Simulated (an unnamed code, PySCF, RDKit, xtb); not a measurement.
**Solving C2H2Se, step by step**

Task: start from the formula C2H2Se, draw up candidate structures, narrow them down in stages, and characterise the one that lies lowest at 298.15 K.

The funnel: GFN2-xTB relaxations, single points with a density functional, relaxations at B3LYP-D4/def2-TZVP, harmonic vibrations, and a last energy at a higher level. All values are calculated.

7 further runs of the same task are left out: 7 set aside as unsound or not needed.

## (1) Possible bonding patterns

All bonding patterns within simple valence rules are listed by program: one Lewis structure each, at most two rings and one unusual centre or charged pair. O–O, O–halogen and N–halogen bonds and N–N–N chains are not drawn. That gives 8 candidates.

| label | SMILES | spin |
| --- | --- | --- |
| c317 | C1=C[Se]1 | singlet |
| c329 | [C]=C[SeH] | triplet |
| c409 | [C]=C[SeH] | singlet |
| c538 | C=C=[Se] | singlet |
| c555 | C#[Se]#C | singlet |
| c623 | [CH]C=[Se] | singlet |
| c701 | [CH]C=[Se] | triplet |
| c955 | C#C[SeH] | singlet |

Candidates are built by distance geometry, with a force field where one applies, in up to four conformers (letters a to d). 6 starts with atoms placed at random are added, to find patterns that the rules miss.

## (2) First filter: tight binding

All 14 starts are relaxed the same way. One of them, c464 (atoms placed at random), in full:

Contents of start.xyz:

```xyz
5
c464
C     -0.288060     1.388130     0.621630
C      0.539860    -1.552460     0.356320
Se     1.280540     0.021210     0.410850
H     -0.382410    -0.816580     0.806920
H      1.490230    -1.397430    -0.167730
```

Run with:

```
$ xtb start.xyz --gfn 2 --opt
```

The log of the run, cut to the lines that bear on the results:

```text
* xtb version 6.7.1
[...]
          :  # basis functions                  20          :
[...]
          :  # electrons                        16          :
[...]
          :  Hamiltonian                  GFN2-xTB          :
[...]
          :  net charge                          0          :
          :  unpaired electrons                  0          :
[...]
   *** convergence criteria satisfied after 25 iterations ***
[...]
   *** GEOMETRY OPTIMIZATION CONVERGED AFTER 22 ITERATIONS ***
[...]
   *** convergence criteria satisfied after 3 iterations ***
[...]
         ::                     SUMMARY                     ::
         :::::::::::::::::::::::::::::::::::::::::::::::::::::
         :: total energy              -8.340031524930 Eh    ::
         :: gradient norm              0.000443539414 Eh/a0 ::
         :: HOMO-LUMO gap              2.035487643167 eV    ::
         ::.................................................::
         :: SCC energy                -8.413825846934 Eh    ::
         :: -> isotropic ES           -0.005181294224 Eh    ::
         :: -> anisotropic ES          0.000736204315 Eh    ::
         :: -> anisotropic XC          0.005473130547 Eh    ::
         :: -> dispersion             -0.002271220082 Eh    ::
         :: repulsion energy           0.073794322004 Eh    ::
         :: add. restraining           0.000000000000 Eh    ::
         :: total charge               0.000000000000 e     ::
         :::::::::::::::::::::::::::::::::::::::::::::::::::::
[...]
         8        2.0000           -0.3956104             -10.7651 (HOMO)
         9                         -0.3208076              -8.7296 (LUMO)
[...]
     #   Z          covCN         q      C6AA      α(0)
     1   6          1.957    -0.105    33.989     9.415
     2   6          3.795    -0.008    20.735     6.484
     3  34          1.944    -0.011   236.074    26.773
     4   1          0.925     0.062     2.173     2.305
     5   1          0.925     0.062     2.173     2.305
[...]
     #   Z sym  total        # sym  WBO       # sym  WBO       # sym  WBO
 ---------------------------------------------------------------------------
     1   6      2.918 --     3      1.762     2      1.136
     2   6      3.946 --     1      1.136     5      0.945     4      0.945
                             3      0.919
     3  34      2.764 --     1      1.762     2      0.919
     4   1      0.996 --     2      0.945
     5   1      0.996 --     2      0.945
 ---------------------------------------------------------------------------
[...]
molecular dipole:
                 x           y           z       tot (Debye)
 q only:        0.016      -0.444       0.021
   full:        0.253      -1.018       0.206       2.717
molecular quadrupole (traceless):
[...]
          | TOTAL ENERGY               -8.340031524930 Eh   |
          | GRADIENT NORM               0.000443539414 Eh/α |
          | HOMO-LUMO GAP               2.035487643167 eV   |
           -------------------------------------------------
[...]
```

## (3) Distinct minima at GFN2-xTB

14 of the 14 relaxations converged; 6 ended on a minimum already found. 8 distinct structures remain:

| label | start | SMILES after | spin | energy (kcal/mol) | note |
| --- | --- | --- | --- | --- | --- |
| c538a | drawn | C=C=[Se] | singlet | 0.0 |  |
| c955a | drawn | C#C[SeH] | singlet | 16.7 |  |
| c317a | drawn | C1=C[Se]1 | singlet | 24.5 |  |
| c081 | random | [C]1C[Se]1 | singlet | 41.2 |  |
| c701a | drawn | [CH][CH].[Se] ‡ | triplet | 49.0 | fell apart |
| c871 | random and drawn | [C]1[CH][SeH]1 ‡ | singlet | 55.3 |  |
| c329a | drawn | [C][CH].[SeH] ‡ | triplet | 107.9 | loosely bound |
| c555a | drawn | C#[Se]#C | singlet | 114.4 |  |

‡ marks the bonded skeleton alone, with all bonds drawn single: no Lewis structure was assigned that passes a check against the bond lengths.

GFN2-xTB has no spin polarisation, so it can't rank spin states and is rough for open shells.

## (4) Single points on the low minima

A choice of the minima (the low ones first, few conformers of a pattern, up to a cap) and the lowest that fell apart get a single point at r2SCAN-D4/def2-SVP on the tight-binding geometry, and one at HF/STO-3G for comparison. The lowest singlets are also tried as triplets at the same geometry (label ending in t). The first, c538a:

Contents of input.yaml:

```yaml
basis:
  gaussian:
    orbitals: def2-SVP
crystal:
  periodic: [false, false, false]
  atoms:
    - {symbol: C, position_ang: [-0.697310, 0.803519, -0.871894]}
    - {symbol: C, position_ang: [-1.403956, 1.574939, -0.110169]}
    - {symbol: Se, position_ang: [-2.324230, 2.581931, 0.884509]}
    - {symbol: H, position_ang: [0.232089, 1.133089, -1.306272]}
    - {symbol: H, position_ang: [-1.005147, -0.201479, -1.107954]}
hamiltonian:
  xc: r2scan
  dispersion: d4
scf:
  lower_state_search: "off"
```

Run with:

```
$ dft run input.yaml --threads 2 --pin off --max-ram 4350MiB --events-out events.jsonl --progress --plain --runs-dir runs
```

The log of the run, cut to the lines that bear on the results:

```text
Warning: RAYON_NUM_THREADS=2 ignored (pool sized by the plan → 2); use --threads N
Functional definition: r2SCAN
  name "r2SCAN"
[...]
778 factors; their error is unknown
[...]
mean field -67443.49918141 eV, -2478.5028800712 hartree, gradient 7.4e-7 eV, S^2 0.000000; 0 other end points of the search recorded, 0 dependent functions left out
reference -67443.49918823 eV, -2478.5028803219 hartree; 24, 24 occupied and 46, 46 virtual orbitals, 778 factors
Total energy: -67443.51815334 eV, -2478.5035772768 hartree
Checks for a lower state left out: stability, starts, cluster_reference, orbital_swaps, neighbouring_geometries, increment
```

Run time: 0.91 s. Hardware: 2 threads of Arm Neoverse V1, shared host.

Relative energies in kcal/mol, each column from its lowest structure that stays in one piece:

| label | SMILES | spin | GFN2-xTB | HF/STO-3G | r2SCAN-D4/def2-SVP |
| --- | --- | --- | --- | --- | --- |
| c538a | C=C=[Se] | singlet | 0.0 | 0.0 | 0.0 |
| c955a | C#C[SeH] | singlet | 16.7 | 6.2 | 19.8 |
| c317a | C1=C[Se]1 | singlet | 24.5 | 29.1 | 28.2 |
| c538at | C=C=[Se] | triplet | – | – | 44.7 |
| c081 | [C]1C[Se]1 | singlet | 41.2 | 40.9 | 47.2 |
| c701a | [CH][CH].[Se] ‡ | triplet | 49.0 | 31.9 | 60.4 |
| c317at | C1=C[Se]1 | triplet | – | – | 92.7 |
| c955at | C#C[SeH] | triplet | – | – | 119.7 |

‡ marks the bonded skeleton alone, with all bonds drawn single: no Lewis structure was assigned that passes a check against the bond lengths.

## (5) Refinement at B3LYP-D4/def2-TZVP

3 candidates are relaxed at B3LYP-D4/def2-TZVP (chosen among the lowest in one piece). The first, c538a:

Contents of input.yaml:

```yaml
crystal:
  periodic: [false, false, false]
  atoms:
    - symbol: C
      position_ang: [-0.697310, 0.803519, -0.871894]
    - symbol: C
      position_ang: [-1.403956, 1.574939, -0.110169]
    - symbol: Se
      position_ang: [-2.324230, 2.581931, 0.884509]
    - symbol: H
      position_ang: [0.232089, 1.133089, -1.306272]
    - symbol: H
      position_ang: [-1.005147, -0.201479, -1.107954]
basis:
  gaussian: {orbitals: def2-TZVP}
scf: {lower_state_search: "off"}
relax: {f_tol: 0.003}
hamiltonian: {xc: {name: B3LYP}, dispersion: d4}
```

Run with:

```
$ dft run input.yaml --threads 2 --pin off --max-ram 4350MiB --events-out events.jsonl --progress --plain --runs-dir runs
```

The log of the run, cut to the lines that bear on the results:

```text
Warning: RAYON_NUM_THREADS=2 ignored (pool sized by the plan → 2); use --threads N
[...]
Functional definition: B3LYP
  name "B3LYP"
[...]
857 factors; their error is unknown
[...]
mean field -67456.37375690 eV, -2478.9760119936 hartree, gradient 1.7e-6 eV, S^2 0.000000; 0 other end points of the search recorded, 0 dependent functions left out
[...]
reference -67456.37395588 eV, -2478.9760193062 hartree; 24, 24 occupied and 98, 98 virtual orbitals, 857 factors
relax step   1: F+E_penalty+E_count = -67456.51306460 eV  Δ(F+E_penalty+E_count) = +0.000e0 eV  max|allowed force component| = 3.570e-1 eV/Å  Δτ_max = 0.0000 Å  (19 SCF iters, accepted)
[...]
relax step   4: F+E_penalty+E_count = -67456.52264010 eV  Δ(F+E_penalty+E_count) = -1.644e-3 eV  max|allowed force component| = 1.662e-2 eV/Å  Δτ_max = 0.0079 Å  (23 SCF iters, accepted)
[...]
relax step   5: F+E_penalty+E_count = -67456.52267744 eV  Δ(F+E_penalty+E_count) = -3.734e-5 eV  max|allowed force component| = 2.374e-3 eV/Å  Δτ_max = 0.0017 Å  (23 SCF iters, accepted)
Total energy: -67456.52287693 eV, -2478.9814920537 hartree
Atom 0 at    -0.691195     0.798032    -0.878494 Å, force     0.002144    -0.002300    -0.002374 eV/Å
Atom 1 at    -1.401856     1.573568    -0.111558 Å, force    -0.001531     0.001793     0.001836 eV/Å
Atom 2 at    -2.331384     2.588077     0.891687 Å, force     0.000482    -0.000640    -0.000625 eV/Å
Atom 3 at     0.242221     1.143293    -1.308273 Å, force    -0.001092    -0.000081     0.000641 eV/Å
Atom 4 at    -1.016340    -0.210971    -1.105143 Å, force    -0.000002     0.001228     0.000522 eV/Å
Dipole moment:     0.121573    -0.132665    -0.131196 e Å
Checks for a lower state left out: stability, starts, cluster_reference, orbital_swaps, neighbouring_geometries, increment
```

Run time: 7.2 s. Hardware: 2 threads of Arm Neoverse V1, shared host.

Energy change by step (eV): 0.0000, -0.0079, 0.0343, -0.0096, -0.0096.

After the run. Bond lengths: C1–C2 1.302 Å, C2–Se3 1.703 Å, C1–H4 1.084 Å, C1–H5 1.084 Å. Angles: C1–C2–Se3 180.0°, C2–C1–H4 120.9°, C2–C1–H5 120.9°, H4–C1–H5 118.2°.

## (6) After refinement

| label | spin | r2SCAN-D4/def2-SVP (kcal/mol) | B3LYP-D4/def2-TZVP, relaxed (kcal/mol) | time |
| --- | --- | --- | --- | --- |
| c538a | singlet | 0.0 | 0.0 | 7.2 s |
| c955a | singlet | 19.8 | 16.4 | 8.7 s |
| c317a | singlet | 28.2 | 26.0 | 9 s |

c538a: Bond lengths: C1–C2 1.302 Å, C2–Se3 1.703 Å, C1–H4 1.084 Å, C1–H5 1.084 Å. Angles: C1–C2–Se3 180.0°, C2–C1–H4 120.9°, C2–C1–H5 120.9°, H4–C1–H5 118.2°.

c955a: Bond lengths: C1–C2 1.203 Å, C2–Se3 1.835 Å, C1–H4 1.063 Å, Se3–H5 1.475 Å. Angles: C1–C2–Se3 175.3°, C2–C1–H4 179.3°, C2–Se3–H5 95.0°.

c317a: Bond lengths: C1–C2 1.268 Å, C1–Se3 2.008 Å, C2–Se3 2.007 Å, C1–H4 1.074 Å, C2–H5 1.074 Å. Angles: C1–C2–Se3 71.6°, C2–C1–Se3 71.6°, C1–Se3–C2 36.8°, C1–C2–H5 151.2°, Se3–C2–H5 137.2°, C2–C1–H4 151.2°, Se3–C1–H4 137.2°.

## (7) Vibrations and thermal terms

The lowest few in one piece go on as finalists. Harmonic vibrations at B3LYP-D4/def2-TZVP test each finalist and give the zero-point energy and the thermal terms. The first, c538a:

Contents of input.yaml:

```yaml
crystal:
  periodic: [false, false, false]
  atoms:
    - {symbol: C, position_ang: [-0.691195, 0.798032, -0.878494]}
    - {symbol: C, position_ang: [-1.401856, 1.573568, -0.111558]}
    - {symbol: Se, position_ang: [-2.331384, 2.588077, 0.891687]}
    - {symbol: H, position_ang: [0.242221, 1.143293, -1.308273]}
    - {symbol: H, position_ang: [-1.016340, -0.210971, -1.105143]}
basis:
  gaussian: {orbitals: def2-TZVP}
hamiltonian: {xc: {name: B3LYP}, dispersion: d4}
scf: {lower_state_search: off}
phonons: {}
```

Run with:

```
$ dft run input.yaml --threads 2 --pin off --max-ram 4350MiB --events-out events.jsonl --progress --plain --runs-dir runs
```

The log of the run, cut to the lines that bear on the results:

```text
Warning: RAYON_NUM_THREADS=2 ignored (pool sized by the plan → 2); use --threads N
Functional definition: B3LYP
  name "B3LYP"
[...]
857 factors; their error is unknown
[...]
mean field -67456.38385259 eV, -2478.9763830036 hartree, gradient 3.8e-6 eV, S^2 0.000000; 0 other end points of the search recorded, 0 dependent functions left out
[...]
reference -67456.38405208 eV, -2478.9763903345 hartree; 24, 24 occupied and 98, 98 virtual orbitals, 857 factors
[...]
857 factors; their error is unknown
mean field -67456.38371745 eV, -2478.9763780372 hartree, gradient 1.9e-6 eV, S^2 0.000000; 0 other end points of the search recorded, 0 dependent functions left out
[...]
reference -67456.38391696 eV, -2478.9763853691 hartree; 24, 24 occupied and 98, 98 virtual orbitals, 857 factors
[...]
857 factors; their error is unknown
[...]
reference -67456.38404784 eV, -2478.9763901787 hartree; 24, 24 occupied and 98, 98 virtual orbitals, 857 factors
Total energy: -67456.52287693 eV, -2478.9814920536 hartree
Atom 0 at    -0.691195     0.798032    -0.878494 Å, force     0.002177    -0.002300    -0.002389 eV/Å
Atom 1 at    -1.401856     1.573568    -0.111558 Å, force    -0.001554     0.001811     0.001853 eV/Å
Atom 2 at    -2.331384     2.588077     0.891687 Å, force     0.000492    -0.000649    -0.000633 eV/Å
Atom 3 at     0.242221     1.143293    -1.308273 Å, force    -0.001111    -0.000087     0.000648 eV/Å
Atom 4 at    -1.016340    -0.210971    -1.105143 Å, force    -0.000005     0.001225     0.000521 eV/Å
Dipole moment:     0.121573    -0.132665    -0.131197 e Å
Vibrations: 331.19 376.94 677.02 749.24 912.38 1368.70 1769.88 3131.46 3206.27 cm⁻¹, zero-point energy 0.776332 eV
Checks for a lower state left out: stability, starts, cluster_reference, orbital_swaps, neighbouring_geometries, increment
```

Run time: 42 s. Hardware: 2 threads of Arm Neoverse V1, shared host.

## (8) Thermal terms of the finalists

At 298.15 K and 1 atm, ideal gas, rigid rotor and harmonic oscillator:

| label | SMILES | spin | point group | lowest mode (cm⁻¹) | zero-point (kcal/mol) | G − E (kcal/mol) |
| --- | --- | --- | --- | --- | --- | --- |
| c538a | C=C=[Se] | singlet | C2v | 331 | 17.9 | 2.0 |
| c955a | C#C[SeH] | singlet | Cs | 265 | 16.2 | -0.4 |
| c317a | C1=C[Se]1 | singlet | C2v | 433 | 17.8 | 1.6 |

## (9) The final energy

Single points at CCSD(T)/def2-TZVPP on the refined geometries decide the order.

c538a, CCSD(T)/def2-TZVPP:

input.yaml: that of step 7 with these lines changed.

```diff
@@ -9,5 +9,6 @@
 basis:
-  gaussian: {orbitals: def2-TZVP}
-hamiltonian: {xc: {name: B3LYP}, dispersion: d4}
-scf: {lower_state_search: off}
-phonons: {}
+  gaussian:
+    orbitals: def2-TZVPP
+correlation:
+  method: ccsd_t
+  frozen_orbitals: {H: 0, C: 1, Se: 9}
```

Run with:

```
$ dft run input.yaml --threads 2 --pin off --max-ram 4350MiB --events-out events.jsonl --progress --plain --runs-dir runs
```

The log of the run, cut to the lines that bear on the results:

```text
Warning: RAYON_NUM_THREADS=2 ignored (pool sized by the plan → 2); use --threads N
Functional definition: HF
  name "HF"
[...]
866 factors; integrals over basis functions are off by at most 7.5e-4 eV
[...]
mean field -67394.62461867 eV, -2476.7067730189 hartree, gradient 2.4e-6 eV, S^2 0.000000; 0 other end points of the search recorded, 0 dependent functions left out; unrestricted orbitals would lower it
11 core orbitals not correlated: weight in the atoms' cores, before any rotation towards them, 1.000 or more for the frozen orbitals, at most 0.000 for the correlated occupied ones
reference -67394.62461867 eV, -2476.7067730189 hartree; 13, 13 occupied and 114, 114 virtual orbitals, 866 factors
second order -15.76913291 eV of doubles, -0.00000000 eV of singles
cycle   1  -15.48198251 eV  change    2.9e-1 eV  update   1.2e-1
[...]
cycle  11  -16.09098166 eV  change   -2.4e-5 eV  update   1.0e-5
perturbative correction -0.83117127 eV, -0.0305449808 hartree
Total energy: -67411.54677160 eV, -2477.3286506689 hartree
```

Run time: 20 s. Hardware: 2 threads of Arm Neoverse V1, shared host; peak memory 0.79 GiB.

## (10) c955a at CCSD(T)/def2-TZVPP

Contents of input.yaml:

```yaml
crystal:
  periodic: [false, false, false]
  atoms:
    - {symbol: C, position_ang: [-1.667545, 0.223346, -1.168128]}
    - {symbol: C, position_ang: [-1.275201, 1.205040, -0.593973]}
    - {symbol: Se, position_ang: [-0.809917, 2.765916, 0.251188]}
    - {symbol: H, position_ang: [-2.002317, -0.649857, -1.672711]}
    - {symbol: H, position_ang: [0.537983, 2.306495, 0.636480]}
basis:
  gaussian: {orbitals: def2-TZVPP}
correlation: {method: ccsd_t, frozen_orbitals: {H: 0, C: 1, Se: 9}}
```

Run with:

```
$ dft run input.yaml --threads 2 --pin off --max-ram 4350MiB --events-out events.jsonl --progress --plain --runs-dir runs
```

The log of the run, cut to the lines that bear on the results:

```text
Warning: RAYON_NUM_THREADS=2 ignored (pool sized by the plan → 2); use --threads N
Functional definition: HF
  name "HF"
[...]
864 factors; integrals over basis functions are off by at most 9.3e-4 eV
[...]
mean field -67394.21519947 eV, -2476.6917271408 hartree, gradient 2.5e-6 eV, S^2 0.000000; 0 other end points of the search recorded, 0 dependent functions left out
11 core orbitals not correlated: weight in the atoms' cores, before any rotation towards them, 1.000 or more for the frozen orbitals, at most 0.000 for the correlated occupied ones
reference -67394.21519947 eV, -2476.6917271408 hartree; 13, 13 occupied and 114, 114 virtual orbitals, 864 factors
second order -15.65985847 eV of doubles, -0.00000000 eV of singles
cycle   1  -15.45529833 eV  change    2.0e-1 eV  update   9.5e-2
[...]
cycle   9  -16.01327844 eV  change   -7.7e-6 eV  update   1.9e-5
perturbative correction -0.76089422 eV, -0.0279623469 hartree
Total energy: -67410.98937213 eV, -2477.3081666160 hartree
```

It took 19 s on 2 threads of Arm Neoverse V1, shared host; peak memory 0.78 GiB.

For c538a, c317a the log finds that unrestricted Hartree-Fock orbitals lie lower, a sign to watch the closed-shell reference there.

## (11) Putting it together

Energies in kcal/mol from c538a; G adds the thermal terms to the CCSD(T)/def2-TZVPP energy. The columns left of the relaxed level are at the tight-binding geometries.

| label | SMILES | spin | GFN2-xTB | HF/STO-3G | r2SCAN-D4/def2-SVP | B3LYP-D4/def2-TZVP | HF/def2-TZVPP | MP2/def2-TZVPP | CCSD(T)/def2-TZVPP | G | share at equilibrium | T1 |
| --- | --- | --- | --- | --- | --- | --- | --- | --- | --- | --- | --- | --- |
| c538a | C=C=[Se] | singlet | 0.0 | 0.0 | 0.0 | 0.0 | 0.0 | 0.0 | 0.0 | 0.0 | 100.0 % | 0.017 |
| c955a | C#C[SeH] | singlet | 16.7 | 6.2 | 19.8 | 16.4 | 9.4 | 12.0 | 12.9 | 10.5 | < 0.1 % | 0.011 |
| c317a | C1=C[Se]1 | singlet | 24.5 | 29.1 | 28.2 | 26.0 | 24.7 | 22.1 | 23.4 | 23.0 | < 0.1 % | 0.010 |

Lowest found: c538a, `C=C=[Se]`, a singlet of point group C2v. Bond lengths: C1–C2 1.302 Å, C2–Se3 1.703 Å, C1–H4 1.084 Å, C1–H5 1.084 Å. Angles: C1–C2–Se3 180.0°, C2–C1–H4 120.9°, C2–C1–H5 120.9°, H4–C1–H5 118.2°.

```xyz
5

C    -0.6912    0.7980   -0.8785
C    -1.4019    1.5736   -0.1116
Se   -2.3314    2.5881    0.8917
H     0.2422    1.1433   -1.3083
H    -1.0163   -0.2110   -1.1051
```

## (12) Density, orbitals and dipole (PBE0/def2-TZVPD)

Contents of input.yaml:

```yaml
crystal:
  periodic: [false, false, false]
  atoms:
    - {symbol: C, position_ang: [-0.691195, 0.798032, -0.878494]}
    - {symbol: C, position_ang: [-1.401856, 1.573568, -0.111558]}
    - {symbol: Se, position_ang: [-2.331384, 2.588077, 0.891687]}
    - {symbol: H, position_ang: [0.242221, 1.143293, -1.308273]}
    - {symbol: H, position_ang: [-1.016340, -0.210971, -1.105143]}
basis:
  gaussian:
    orbitals: def2-TZVPD
hamiltonian:
  xc: pbe0
total_charge: 0
output: {forces: true, orbitals: {seedname: orbitals}}
```

Run with:

```
$ dft run input.yaml --threads 2 --pin off --max-ram 4350MiB --events-out events.jsonl --progress --plain --runs-dir runs
```

The log of the run, cut to the lines that bear on the results:

```text
Warning: RAYON_NUM_THREADS=2 ignored (pool sized by the plan → 2); use --threads N
Functional definition: PBE0
  name "PBE0"
[...]
903 factors; their error is unknown
[...]
mean field -67444.89696764 eV, -2478.5542477677 hartree, gradient 3.0e-5 eV, S^2 0.000000; 0 other end points of the search recorded, 0 dependent functions left out
[...]
reference -67444.89699808 eV, -2478.5542488864 hartree; 24, 24 occupied and 125, 125 virtual orbitals, 903 factors
Total energy: -67444.89699808 eV, -2478.5542488864 hartree
Atom 0 at    -0.691195     0.798032    -0.878494 Å, force    -0.049467     0.054045     0.053339 eV/Å
Atom 1 at    -1.401856     1.573568    -0.111558 Å, force    -0.127671     0.139478     0.137985 eV/Å
Atom 2 at    -2.331384     2.588077     0.891687 Å, force     0.179094    -0.195580    -0.193402 eV/Å
Atom 3 at     0.242221     1.143293    -1.308273 Å, force     0.031564     0.035990    -0.004237 eV/Å
Atom 4 at    -1.016340    -0.210971    -1.105143 Å, force    -0.033521    -0.033932     0.006315 eV/Å
Dipole moment:     0.130153    -0.142029    -0.140456 e Å
```

It took 2.6 s on 2 threads of Arm Neoverse V1, shared host.

[end of part 1 of 2]
